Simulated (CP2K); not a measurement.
# A workflow on CH4ClO2Si (SMILES CO[Si](O)Cl), part 3 of 4

CP2K 2026.2. Earlier steps stand in the parts before.

## (4) A structure relaxation at GFN2-xTB (held atoms (3, 2), held value 1.9568 angstrom, restraint k 0.5 a.u.) (run 5)

Contents of gas.inp:

```
&GLOBAL
  PROJECT_NAME gas
  RUN_TYPE GEO_OPT
  PRINT_LEVEL LOW
&END

&FORCE_EVAL
  METHOD Quickstep
  &DFT
    MULTIPLICITY 2
    LSD T
    ! Quickstep
    &QS
      METHOD XTB
      EPS_DEFAULT 1.0E-10
      &XTB
        GFN_TYPE TBLITE
        &TBLITE
          METHOD GFN2
        &END
        CHECK_ATOMIC_CHARGES F
      &END
    &END
    &POISSON
      PERIODIC NONE
      POISSON_SOLVER ANALYTIC
    &END
    &SCF
      SCF_GUESS ATOMIC
      EPS_SCF 1.0E-07
      MAX_SCF 150
      ADDED_MOS 8
      &DIAGONALIZATION
        ALGORITHM STANDARD
      &END
      &MIXING
        METHOD DIRECT_P_MIXING
        ALPHA 0.4
      &END
      &SMEAR ON
        METHOD FERMI_DIRAC
        ELECTRONIC_TEMPERATURE [K] 300
      &END
    &END
    &PRINT
      &MOMENTS
        PERIODIC F
        REFERENCE COM
        MAX_MOMENT 1
      &END
      &MULLIKEN OFF
      &END
      &HIRSHFELD OFF
      &END
    &END
  &END
  ! structure
  &SUBSYS
    &CELL
      ABC 18.6 20.5 20.6
      PERIODIC NONE
    &END
    &COORD
      C      0.610732     1.083014     1.249823
      O     -0.082448    -0.036446     0.785993
      Si    -0.818280    -0.381760    -0.994000
      O     -1.259320    -1.931770    -0.966440
      Cl     0.634290    -0.014580    -2.387600
      H      1.378722     1.391084     0.536723
      H      1.080072     0.811714     2.195893
      H     -0.076208     1.916094     1.414993
      H     -0.854350    -2.549600    -0.352020
    &END
    &TOPOLOGY
      &CENTER_COORDINATES
      &END
    &END
    &COLVAR
      &DISTANCE
        ATOMS 3 2
      &END
    &END
  &END
&END

&MOTION
  &GEO_OPT
    OPTIMIZER BFGS
    MAX_ITER 100
    MAX_FORCE 0.001
    RMS_FORCE 6.7E-04
  &END
  &CONSTRAINT
    &COLLECTIVE
      COLVAR 1
      INTERMOLECULAR T
      TARGET [angstrom] 1.9568
      &RESTRAINT
        K 0.5
      &END
    &END
  &END
  ! extra output
  &PRINT
    &TRAJECTORY
      &EACH
        GEO_OPT 1
      &END
    &END
    &FORCES ON
      &EACH
        GEO_OPT 1
      &END
    &END
    &RESTART OFF
    &END
    &RESTART_HISTORY OFF
    &END
  &END
&END
```

The run is started by

```console
$ OMP_NUM_THREADS=1 cp2k.psmp gas.inp > gas.out
```

Output, shortened:

```text
CP2K| version string:                                       CP2K version 2026.2
[...]
 GLOBAL| Method name                                                        CP2K
[...]
 GLOBAL| Run type                                                        GEO_OPT
[...]
                             - Atoms:                                          9
[...]
                             - Spherical basis functions:                     34
[...]
 Number of electrons:                                                         16
[...]
  *** SCF run converged in    25 steps ***
[...]
 ENERGY| Total FORCE_EVAL ( QS ) energy [hartree]            -18.633197303907089
[...]
 OPT| Step number                                                              0
[...]
 OPT| Total energy [hartree]                                      -18.6331973039
[...]
 OPT| Step number                                                             20
[...]
 OPT| Total energy [hartree]                                      -18.6373846586
[...]
 OPT| Step number                                                             21
[...]
  *** SCF run converged in     2 steps ***
[...]
 ENERGY| Total FORCE_EVAL ( QS ) energy [hartree]            -18.637385146517460
[...]
```

Run time: 2.7 s. Hardware: 1 thread of Intel Xeon 6975P-C (Granite Rapids), shared host; peak memory 0.19 GiB.

Step by step:

```csv
step,energy from the first frame kept (eV)
1,0.0000
2,-0.4155
3,-0.4237
4,-0.4306
5,-0.4409
6,-0.4432
7,-0.4451
8,-0.4457
9,-0.4468
10,-0.4476
11,-0.4484
12,-0.4488
13,-0.4491
14,-0.4493
15,-0.4494
16,-0.4495
17,-0.4495
18,-0.4495
19,-0.4496
20,-0.4496
21,-0.4496
22,-0.4496
```

After the run. Bond lengths: C1–O2 1.387 Å, O2–Si3 1.925 Å, Si3–O4 1.609 Å, Si3–Cl5 2.015 Å, C1–H6 1.095 Å, C1–H7 1.092 Å, C1–H8 1.095 Å, O4–H9 0.959 Å. Some angles: C1–O2–Si3 121.3°, O2–Si3–O4 100.3°, O2–Si3–Cl5 107.7°, O4–Si3–Cl5 113.2°, O2–C1–H6 112.0°, O2–C1–H7 107.0°, O2–C1–H8 111.5°, Si3–O4–H9 119.2°, H6–C1–H7 108.8°, H6–C1–H8 108.7°.

Runs 6 to 7 aren't shown in full; the table further down has their settings and results.

(Part 3 of 4 ends here.)
